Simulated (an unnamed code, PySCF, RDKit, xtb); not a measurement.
**Isomers of C6H6FNO, a sample narrowed down**

A sample of isomers of C6H6FNO is drawn. Aim: find which of them has the lowest free energy at 298.15 K, then its properties. The sample is small against all isomers, and the most stable one of this formula need not be in it.

Plan: many cheap relaxations first (GFN2-xTB), then density-functional screening, relaxation at B3LYP/def2-SVP, vibrations (at GFN2-xTB) and a final energy. The numbers are computed, not measured.

## (1) Candidates

Isomers were taken from a list of plausible structures; this is a sample, not all of them. That gives 14 candidates.

| label | SMILES | spin |
| --- | --- | --- |
| c093 | N#C[C@@H]1C=CO[C@@H](F)C1 | singlet |
| c151 | C/C=C\c1ncc(F)o1 | singlet |
| c257 | COC1=C[C@](F)(C#N)C1 | singlet |
| c270 | FCOc1ccncc1 | singlet |
| c346 | C=CCc1conc1F | singlet |
| c414 | FCOc1cccnc1 | singlet |
| c567 | C#C/C(F)=C/NC(C)=O | singlet |
| c778 | C=C(C)c1ocnc1F | singlet |
| c885 | CCC(=O)/C=C(/F)C#N | singlet |
| c896 | C=COc1cc(F)c[nH]1 | singlet |
| c936 | O=CNC1=CC/C1=C\F | singlet |
| c959 | Nc1cc(F)ccc1O | singlet |
| c966 | Cc1c[n+]([O-])ccc1F | singlet |
| c981 | Nc1c(O)cccc1F | singlet |

Candidates are built by distance geometry, with a force field where one applies, in up to four conformers (letters a to d).

## (2) First filter: tight binding

All 29 starts are relaxed the same way. One of them, c778a (taken from a list of plausible isomers, embedded by distance geometry and MMFF94), in full:

start.xyz

```xyz
15
c778a
C     -2.401987    -1.329373    -0.561531
C     -1.842710    -0.307737     0.125941
C     -2.553273     0.184691     1.367779
C     -0.599254     0.230370    -0.322707
C      1.173954     0.581205    -1.502711
C      0.175048     1.240405     0.176550
F     -0.113717     1.905015     1.278620
N      1.312429     1.418102    -0.561190
O      0.075719    -0.180961    -1.473221
H     -1.926370    -1.720443    -1.516934
H     -3.318625    -1.745930    -0.318024
H     -1.885566     0.020104     2.249798
H     -2.826613     1.240075     1.257748
H     -3.521818    -0.387249     1.533500
H      1.838942     0.391426    -2.345276
```

The run is started by

```sh
$ xtb start.xyz --gfn 2 --opt
```

Standard output, cut to the lines that bear on the results:

```text
* xtb version 6.7.1
[...]
          :  # basis functions                  42          :
[...]
          :  # electrons                        48          :
[...]
          :  Hamiltonian                  GFN2-xTB          :
[...]
          :  net charge                          0          :
          :  unpaired electrons                  0          :
[...]
   *** convergence criteria satisfied after 11 iterations ***
[...]
   *** GEOMETRY OPTIMIZATION CONVERGED AFTER 7 ITERATIONS ***
[...]
   *** convergence criteria satisfied after 3 iterations ***
[...]
         ::                     SUMMARY                     ::
         :::::::::::::::::::::::::::::::::::::::::::::::::::::
         :: total energy             -27.604815354025 Eh    ::
         :: gradient norm              0.000630106714 Eh/a0 ::
         :: HOMO-LUMO gap              3.442194734259 eV    ::
         ::.................................................::
         :: SCC energy               -27.933900546572 Eh    ::
         :: -> isotropic ES            0.028018844119 Eh    ::
         :: -> anisotropic ES          0.003118526774 Eh    ::
         :: -> anisotropic XC          0.007624514293 Eh    ::
         :: -> dispersion             -0.010945955200 Eh    ::
         :: repulsion energy           0.329085192547 Eh    ::
         :: add. restraining           0.000000000000 Eh    ::
         :: total charge              -0.000000000000 e     ::
         :::::::::::::::::::::::::::::::::::::::::::::::::::::
[...]
        24        2.0000           -0.3984020             -10.8411 (HOMO)
        25                         -0.2719037              -7.3989 (LUMO)
[...]
          | TOTAL ENERGY              -27.604815354025 Eh   |
          | GRADIENT NORM               0.000630106714 Eh/α |
          | HOMO-LUMO GAP               3.442194734259 eV   |
           -------------------------------------------------
[...]
```

## (3) Distinct minima at GFN2-xTB

29 of the 29 relaxations converged. 29 distinct structures remain, the lowest 22 here:

| label | start | SMILES after | spin | energy (kcal/mol) |
| --- | --- | --- | --- | --- |
| c981a | drawn | Nc1c(O)cccc1F | singlet | 0.0 |
| c959a | drawn | Nc1cc(F)ccc1O | singlet | 1.0 |
| c270a | drawn | FCOc1ccncc1 | singlet | 1.7 |
| c414a | drawn | FCOc1cccnc1 | singlet | 3.1 |
| c414c | drawn | FCOc1cccnc1 | singlet | 3.2 |
| c270b | drawn | FCOc1ccncc1 | singlet | 5.2 |
| c414b | drawn | FCOc1cccnc1 | singlet | 6.7 |
| c151b | drawn | C/C=C\c1ncc(F)o1 | singlet | 7.8 |
| c778a | drawn | C=C(C)c1ocnc1F | singlet | 8.1 |
| c778b | drawn | C=C(C)c1ocnc1F | singlet | 8.3 |
| c151a | drawn | C/C=C\c1ncc(F)o1 | singlet | 9.1 |
| c896b | drawn | C=COc1cc(F)c[nH]1 | singlet | 16.8 |
| c896c | drawn | C=COc1cc(F)c[nH]1 | singlet | 17.4 |
| c896a | drawn | C=COc1cc(F)c[nH]1 | singlet | 18.8 |
| c093b | drawn | N#C[C@@H]1C=CO[C@@H](F)C1 | singlet | 23.8 |
| c093a | drawn | N#C[C@@H]1C=CO[C@@H](F)C1 | singlet | 26.0 |
| c966a | drawn | Cc1c[n+]([O-])ccc1F | singlet | 27.0 |
| c936a | drawn | O=CNC1=CC/C1=C\F | singlet | 39.4 |
| c936b | drawn | O=CNC1=CC/C1=C\F | singlet | 40.3 |
| c346b | drawn | C=CCc1conc1F | singlet | 42.9 |
| c346a | drawn | C=CCc1conc1F | singlet | 43.1 |
| c346c | drawn | C=CCc1conc1F | singlet | 43.2 |

## (4) Single points on the low minima

A choice of the minima (the low ones first, few conformers of a pattern, up to a cap) and the lowest that fell apart get a single point at r2SCAN-D4/def2-SVP on the tight-binding geometry, and one at HF/STO-3G for comparison. The lowest singlets are also tried as triplets at the same geometry (label ending in t). The first, c981a:

input.yaml

```yaml
crystal:
  periodic: [false, false, false]
  atoms:
    - {symbol: C, position_ang: [-1.602089, 0.502901, -0.669652]}
    - {symbol: C, position_ang: [-0.430863, -0.274188, -0.698629]}
    - {symbol: C, position_ang: [0.138425, -0.736826, 0.473346]}
    - {symbol: C, position_ang: [-0.434892, -0.446304, 1.702208]}
    - {symbol: C, position_ang: [-1.592064, 0.306833, 1.761621]}
    - {symbol: C, position_ang: [-2.149790, 0.762905, 0.584513]}
    - {symbol: F, position_ang: [-3.298132, 1.491177, 0.632394]}
    - {symbol: N, position_ang: [-2.127602, 1.029866, -1.825535]}
    - {symbol: O, position_ang: [0.094265, -0.554026, -1.934539]}
    - {symbol: H, position_ang: [-3.091433, 1.318474, -1.787124]}
    - {symbol: H, position_ang: [-1.829514, 0.581454, -2.675822]}
    - {symbol: H, position_ang: [0.893487, -1.080838, -1.825655]}
    - {symbol: H, position_ang: [1.039528, -1.333051, 0.424884]}
    - {symbol: H, position_ang: [0.021056, -0.812215, 2.607847]}
    - {symbol: H, position_ang: [-2.067497, 0.543782, 2.699254]}
basis:
  gaussian: {orbitals: def2-SVP}
hamiltonian: {xc: r2scan, dispersion: d4}
scf: {lower_state_search: off}
```

The run is started by

```sh
$ dft run input.yaml --threads 4 --pin off --max-ram 7830MiB --events-out events.jsonl --progress --plain --runs-dir runs
```

Standard output, cut to the lines that bear on the results:

```text
Warning: RAYON_NUM_THREADS=4 ignored (pool sized by the plan → 4); use --threads N
Functional definition: r2SCAN
  name "r2SCAN"
[...]
1759 factors; their error is unknown
[...]
mean field -12557.55281002 eV, -461.4815539532 hartree, gradient 2.4e-6 eV, S^2 0.000000; 0 other end points of the search recorded, 0 dependent functions left out
reference -12557.55281980 eV, -461.4815543127 hartree; 33, 33 occupied and 123, 123 virtual orbitals, 1759 factors
Total energy: -12557.66186196 eV, -461.4855615380 hartree
Checks for a lower state left out: stability, starts, cluster_reference, orbital_swaps, neighbouring_geometries, increment
```

Run time: 2.6 s. Hardware: 4 threads of Arm Neoverse V1, shared host; peak memory 0.21 GiB.

Relative energies in kcal/mol, each column from its lowest structure that stays in one piece:

| label | SMILES | spin | GFN2-xTB | HF/STO-3G | r2SCAN-D4/def2-SVP |
| --- | --- | --- | --- | --- | --- |
| c981a | Nc1c(O)cccc1F | singlet | 0.0 | 9.2 | 0.0 |
| c959a | Nc1cc(F)ccc1O | singlet | 1.0 | 8.1 | 1.8 |
| c270a | FCOc1ccncc1 | singlet | 1.7 | 5.4 | 13.7 |
| c414c | FCOc1cccnc1 | singlet | 3.2 | 6.9 | 15.7 |
| c414a | FCOc1cccnc1 | singlet | 3.1 | 6.9 | 15.9 |
| c270b | FCOc1ccncc1 | singlet | 5.2 | 7.3 | 17.3 |
| c778a | C=C(C)c1ocnc1F | singlet | 8.1 | 13.8 | 26.0 |
| c778b | C=C(C)c1ocnc1F | singlet | 8.3 | 14.0 | 26.8 |
| c151b | C/C=C\c1ncc(F)o1 | singlet | 7.8 | 12.0 | 28.4 |
| c151a | C/C=C\c1ncc(F)o1 | singlet | 9.1 | 12.8 | 29.0 |
| c093b | N#C[C@@H]1C=CO[C@@H](F)C1 | singlet | 23.8 | 0.0 | 31.1 |
| c093a | N#C[C@@H]1C=CO[C@@H](F)C1 | singlet | 26.0 | 1.8 | 33.4 |
| c896b | C=COc1cc(F)c[nH]1 | singlet | 16.8 | 36.1 | 41.2 |
| c896c | C=COc1cc(F)c[nH]1 | singlet | 17.4 | 36.4 | 41.4 |
| c966a | Cc1c[n+]([O-])ccc1F | singlet | 27.0 | 65.6 | 41.4 |
| c981at | Nc1c(O)cccc1F | triplet | – | – | 86.8 |
| c959at | Nc1cc(F)ccc1O | triplet | – | – | 89.3 |
| c270at | FCOc1ccncc1 | triplet | – | – | 114.2 |


## (5) Relaxing the best candidates

4 candidates are relaxed at B3LYP/def2-SVP (chosen among the lowest in one piece). The first, c981a:

input.yaml: that of step 4 with these lines changed.

```diff
@@ -19,4 +19,9 @@
 basis:
-  gaussian: {orbitals: def2-SVP}
-hamiltonian: {xc: r2scan, dispersion: d4}
-scf: {lower_state_search: off}
+  gaussian:
+    orbitals: def2-SVP
+hamiltonian:
+  xc: {name: B3LYP}
+scf:
+  lower_state_search: "off"
+relax:
+  f_tol: 0.006
```

The run is started by

```sh
$ dft run input.yaml --threads 4 --pin off --max-ram 7830MiB --events-out events.jsonl --progress --plain --runs-dir runs
```

Standard output, cut to the lines that bear on the results:

```text
Warning: RAYON_NUM_THREADS=4 ignored (pool sized by the plan → 4); use --threads N
[...]
Functional definition: B3LYP
  name "B3LYP"
[...]
1786 factors; integrals over basis functions are off by at most 2.8e-4 eV
[...]
mean field -12564.12786141 eV, -461.7231826350 hartree, gradient 3.0e-6 eV, S^2 0.000000; 0 other end points of the search recorded, 0 dependent functions left out
[...]
Atom 11 at     0.881249    -1.075422    -1.864337 Å, force     0.000157    -0.000431     0.002048 eV/Å
Atom 12 at     1.065252    -1.351849     0.431683 Å, force     0.000576    -0.000510     0.000023 eV/Å
Atom 13 at     0.019081    -0.833741     2.641282 Å, force    -0.000581    -0.001609     0.000365 eV/Å
Atom 14 at    -2.093743     0.552391     2.716234 Å, force    -0.000218     0.000138     0.000277 eV/Å
Dipole moment:     0.217959    -0.355030    -0.233717 e Å
Checks for a lower state left out: stability, starts, cluster_reference, orbital_swaps, neighbouring_geometries, increment
```

Run time: 20 s. Hardware: 4 threads of Arm Neoverse V1, shared host; peak memory 0.45 GiB.

Energy change by step (eV): 0.0000, -0.0394, -0.0435, -0.0438, -0.0441, -0.0442, -0.0442.

After the run. Bond lengths: C1–C2 1.413 Å, C2–C3 1.396 Å, C3–C4 1.400 Å, C4–C5 1.396 Å, C1–C6 1.401 Å, C5–C6 1.391 Å, C6–F7 1.352 Å, C1–N8 1.384 Å, C2–O9 1.367 Å, N8–H10 1.013 Å, N8–H11 1.013 Å, O9–H12 0.965 Å, C3–H13 1.094 Å, C4–H14 1.092 Å, C5–H15 1.091 Å. Some angles: C1–C2–C3 120.9°, C1–C2–O9 115.3°, C3–C2–O9 123.8°, C2–C1–C6 116.7°, C2–C1–N8 121.2°, C6–C1–N8 122.0°, C2–C3–C4 120.5°, C3–C4–C5 119.8°, C4–C5–C6 118.7°, C1–C6–C5 123.3°.

## (6) After refinement

| label | spin | r2SCAN-D4/def2-SVP (kcal/mol) | B3LYP/def2-SVP, relaxed (kcal/mol) | time |
| --- | --- | --- | --- | --- |
| c981a | singlet | 0.0 | 0.0 | 20 s |
| c959a | singlet | 1.8 | 0.7 | 72 s |
| c270a | singlet | 13.7 | 10.0 | 24 s |
| c414c | singlet | 15.7 | 11.8 | 29 s |

c981a: Bond lengths: C1–C2 1.413 Å, C2–C3 1.396 Å, C3–C4 1.400 Å, C4–C5 1.396 Å, C1–C6 1.401 Å, C5–C6 1.391 Å, C6–F7 1.352 Å, C1–N8 1.384 Å, C2–O9 1.367 Å, N8–H10 1.013 Å, N8–H11 1.013 Å, O9–H12 0.965 Å, C3–H13 1.094 Å, C4–H14 1.092 Å, C5–H15 1.091 Å. Some angles: C1–C2–C3 120.9°, C1–C2–O9 115.3°, C3–C2–O9 123.8°, C2–C1–C6 116.7°, C2–C1–N8 121.2°, C6–C1–N8 122.0°, C2–C3–C4 120.5°, C3–C4–C5 119.8°, C4–C5–C6 118.7°, C1–C6–C5 123.3°.

c959a: Bond lengths: C1–C2 1.399 Å, C2–C3 1.394 Å, C3–C4 1.393 Å, C4–C5 1.397 Å, C1–C6 1.413 Å, C5–C6 1.400 Å, C3–F7 1.346 Å, C1–N8 1.431 Å, C6–O9 1.350 Å, N8–H10 1.022 Å, N8–H11 1.018 Å, C2–H12 1.092 Å, C4–H13 1.092 Å, C5–H14 1.092 Å, O9–H15 0.979 Å. Some angles: C1–C2–C3 119.3°, C2–C1–C6 119.8°, C2–C1–N8 124.8°, C6–C1–N8 115.3°, C2–C3–C4 121.5°, C2–C3–F7 119.0°, C4–C3–F7 119.5°, C3–C4–C5 119.3°, C4–C5–C6 120.2°, C1–C6–C5 119.9°.

c270a: Bond lengths: C2–C3 1.400 Å, C3–C4 1.394 Å, C2–C6 1.400 Å, C5–C6 1.400 Å, C1–F7 1.372 Å, C4–N8 1.338 Å, C5–N8 1.333 Å, C1–O9 1.385 Å, C2–O9 1.366 Å, C1–H10 1.105 Å, C1–H11 1.100 Å, C3–H12 1.091 Å, C4–H13 1.096 Å, C5–H14 1.097 Å, C6–H15 1.090 Å. Some angles: C2–C3–C4 118.3°, C3–C2–C6 118.7°, C3–C2–O9 116.9°, C6–C2–O9 124.5°, C3–C4–N8 123.9°, C2–C6–C5 117.7°, C6–C5–N8 124.4°, F7–C1–O9 111.6°, C4–N8–C5 117.1°, C1–O9–C2 119.5°.

c414c: Bond lengths: C2–C3 1.398 Å, C3–C4 1.398 Å, C4–C5 1.396 Å, C2–C6 1.405 Å, C1–F7 1.376 Å, C5–N8 1.337 Å, C6–N8 1.329 Å, C1–O9 1.381 Å, C2–O9 1.371 Å, C1–H10 1.106 Å, C1–H11 1.100 Å, C3–H12 1.091 Å, C4–H13 1.093 Å, C5–H14 1.096 Å, C6–H15 1.096 Å. Some angles: C2–C3–C4 117.7°, C3–C2–C6 118.8°, C3–C2–O9 124.6°, C6–C2–O9 116.6°, C3–C4–C5 119.2°, C4–C5–N8 122.8°, C2–C6–N8 123.1°, F7–C1–O9 111.7°, C5–N8–C6 118.3°, C1–O9–C2 119.2°.

## (7) Vibrations and thermal terms

The lowest few in one piece go on as finalists. In this search the thermal terms come from GFN2-xTB at its own nearest minimum. The first, c981a:

start.xyz

```xyz
15
c981a
C     -1.589651     0.514502    -0.674399
C     -0.413512    -0.268837    -0.698589
C      0.154297    -0.747552     0.483842
C     -0.433167    -0.457845     1.721524
C     -1.599528     0.308206     1.774438
C     -2.147789     0.774824     0.584384
F     -3.284304     1.507379     0.606292
N     -2.125124     1.040244    -1.837659
O      0.094946    -0.520747    -1.942344
H     -3.102042     1.303940    -1.785608
H     -1.863079     0.554451    -2.687632
H      0.881249    -1.075422    -1.864337
H      1.065252    -1.351849     0.431683
H      0.019081    -0.833741     2.641282
H     -2.093743     0.552391     2.716234
```

The run is started by

```sh
$ xtb start.xyz --gfn 2 --ohess tight
```

Standard output, cut to the lines that bear on the results:

```text
[...]
         ::                     SUMMARY                     ::
         :::::::::::::::::::::::::::::::::::::::::::::::::::::
         :: total energy             -27.617762113995 Eh    ::
         :: gradient norm              0.000141415420 Eh/a0 ::
         :: HOMO-LUMO gap              3.824280849522 eV    ::
         ::.................................................::
         :: SCC energy               -27.970277520634 Eh    ::
         :: -> isotropic ES            0.039307927446 Eh    ::
         :: -> anisotropic ES          0.002868158135 Eh    ::
         :: -> anisotropic XC          0.003687602166 Eh    ::
         :: -> dispersion             -0.011552566491 Eh    ::
         :: repulsion energy           0.352515406639 Eh    ::
         :: add. restraining           0.000000000000 Eh    ::
         :: total charge              -0.000000000000 e     ::
         :::::::::::::::::::::::::::::::::::::::::::::::::::::
[...]
          | TOTAL ENERGY              -27.617762113996 Eh   |
          | TOTAL ENTHALPY            -27.499694361740 Eh   |
          | TOTAL FREE ENERGY         -27.540590997086 Eh   |
          | GRADIENT NORM               0.000141513886 Eh/α |
[...]
```

## (8) Thermal terms of the finalists

As xtb prints them, at 298.15 K, with its own treatment of low modes:

| label | SMILES | spin | lowest mode (cm⁻¹) | zero-point (kcal/mol) | G − E (kcal/mol) |
| --- | --- | --- | --- | --- | --- |
| c981a | Nc1c(O)cccc1F | singlet | 137 | 68.5 | 48.4 |
| c959a | Nc1cc(F)ccc1O | singlet | 140 | 68.5 | 48.4 |
| c270a | FCOc1ccncc1 | singlet | 66 | 68.7 | 48.2 |
| c414c | FCOc1cccnc1 | singlet | 62 | 68.7 | 48.2 |

## (9) Energies at the top level

Each finalist gets a single point at CCSD(T)/def2-SVP + MP2/def2-TZVPP - MP2/def2-SVP.

c981a, CCSD(T)/def2-SVP:

input.yaml

```yaml
crystal:
  periodic: [false, false, false]
  atoms:
    - symbol: C
      position_ang: [-1.589651, 0.514502, -0.674399]
    - symbol: C
      position_ang: [-0.413512, -0.268837, -0.698589]
    - symbol: C
      position_ang: [0.154297, -0.747552, 0.483842]
    - symbol: C
      position_ang: [-0.433167, -0.457845, 1.721524]
    - symbol: C
      position_ang: [-1.599528, 0.308206, 1.774438]
    - symbol: C
      position_ang: [-2.147789, 0.774824, 0.584384]
    - symbol: F
      position_ang: [-3.284304, 1.507379, 0.606292]
    - symbol: N
      position_ang: [-2.125124, 1.040244, -1.837659]
    - symbol: O
      position_ang: [0.094946, -0.520747, -1.942344]
    - symbol: H
      position_ang: [-3.102042, 1.303940, -1.785608]
    - symbol: H
      position_ang: [-1.863079, 0.554451, -2.687632]
    - symbol: H
      position_ang: [0.881249, -1.075422, -1.864337]
    - symbol: H
      position_ang: [1.065252, -1.351849, 0.431683]
    - symbol: H
      position_ang: [0.019081, -0.833741, 2.641282]
    - symbol: H
      position_ang: [-2.093743, 0.552391, 2.716234]
basis:
  gaussian: {orbitals: def2-SVP}
correlation: {method: ccsd_t, frozen_orbitals: {C: 1, O: 1, H: 0, "N": 1, F: 1}}
```

The run is started by

```sh
$ dft run input.yaml --threads 4 --pin off --max-ram 7830MiB --events-out events.jsonl --progress --plain --runs-dir runs
```

Standard output, cut to the lines that bear on the results:

```text
Warning: RAYON_NUM_THREADS=4 ignored (pool sized by the plan → 4); use --threads N
Functional definition: HF
  name "HF"
[...]
1590 factors; integrals over basis functions are off by at most 1.4e-3 eV
[...]
mean field -12492.52565814 eV, -459.0918501985 hartree, gradient 9.2e-6 eV, S^2 0.000000; 0 other end points of the search recorded, 0 dependent functions left out; unrestricted orbitals would lower it
9 core orbitals not correlated: weight in the atoms' cores, before any rotation towards them, 1.000 or more for the frozen orbitals, at most 0.000 for the correlated occupied ones
reference -12492.52565814 eV, -459.0918501985 hartree; 24, 24 occupied and 123, 123 virtual orbitals, 1590 factors
second order -35.67382880 eV of doubles, -0.00000000 eV of singles
cycle   1  -35.66468663 eV  change    9.1e-3 eV  update   1.4e-1
[...]
cycle   9  -36.77641255 eV  change    1.3e-5 eV  update   4.8e-5
perturbative correction -1.36381274 eV, -0.0501191937 hartree
Total energy: -12530.66588343 eV, -460.4934776256 hartree
```

Run time: 67 s. Hardware: 4 threads of Arm Neoverse V1, shared host; peak memory 1.7 GiB.

## (10) c981a at MP2/def2-TZVPP

input.yaml

```yaml
crystal:
  periodic: [false, false, false]
  atoms:
    - {symbol: C, position_ang: [-1.589651, 0.514502, -0.674399]}
    - {symbol: C, position_ang: [-0.413512, -0.268837, -0.698589]}
    - {symbol: C, position_ang: [0.154297, -0.747552, 0.483842]}
    - {symbol: C, position_ang: [-0.433167, -0.457845, 1.721524]}
    - {symbol: C, position_ang: [-1.599528, 0.308206, 1.774438]}
    - {symbol: C, position_ang: [-2.147789, 0.774824, 0.584384]}
    - {symbol: F, position_ang: [-3.284304, 1.507379, 0.606292]}
    - {symbol: "N", position_ang: [-2.125124, 1.040244, -1.837659]}
    - {symbol: O, position_ang: [0.094946, -0.520747, -1.942344]}
    - {symbol: H, position_ang: [-3.102042, 1.303940, -1.785608]}
    - {symbol: H, position_ang: [-1.863079, 0.554451, -2.687632]}
    - {symbol: H, position_ang: [0.881249, -1.075422, -1.864337]}
    - {symbol: H, position_ang: [1.065252, -1.351849, 0.431683]}
    - {symbol: H, position_ang: [0.019081, -0.833741, 2.641282]}
    - {symbol: H, position_ang: [-2.093743, 0.552391, 2.716234]}
basis:
  gaussian: {orbitals: def2-TZVPP}
correlation: {method: mp2, frozen_orbitals: {C: 1, O: 1, H: 0, "N": 1, F: 1}}
```

The run is started by

```sh
$ dft run input.yaml --threads 4 --pin off --max-ram 7830MiB --events-out events.jsonl --progress --plain --runs-dir runs
```

Standard output, cut to the lines that bear on the results:

```text
Warning: RAYON_NUM_THREADS=4 ignored (pool sized by the plan → 4); use --threads N
Functional definition: HF
  name "HF"
[...]
2254 factors; integrals over basis functions are off by at most 1.0e-3 eV
[...]
mean field -12507.05243285 eV, -459.6256993226 hartree, gradient 2.0e-6 eV, S^2 0.000000; 0 other end points of the search recorded, 0 dependent functions left out; unrestricted orbitals would lower it
9 core orbitals not correlated: weight in the atoms' cores, before any rotation towards them, 1.000 or more for the frozen orbitals, at most 0.000 for the correlated occupied ones
reference -12507.05243285 eV, -459.6256993226 hartree; 24, 24 occupied and 330, 330 virtual orbitals, 2254 factors
second order -44.49745146 eV of doubles, -0.00000000 eV of singles
Total energy: -12551.54988431 eV, -461.2609505025 hartree
```

It took 14 s on 4 threads of Arm Neoverse V1, shared host; peak memory 1.5 GiB.

(Part 1 of 2 ends here.)
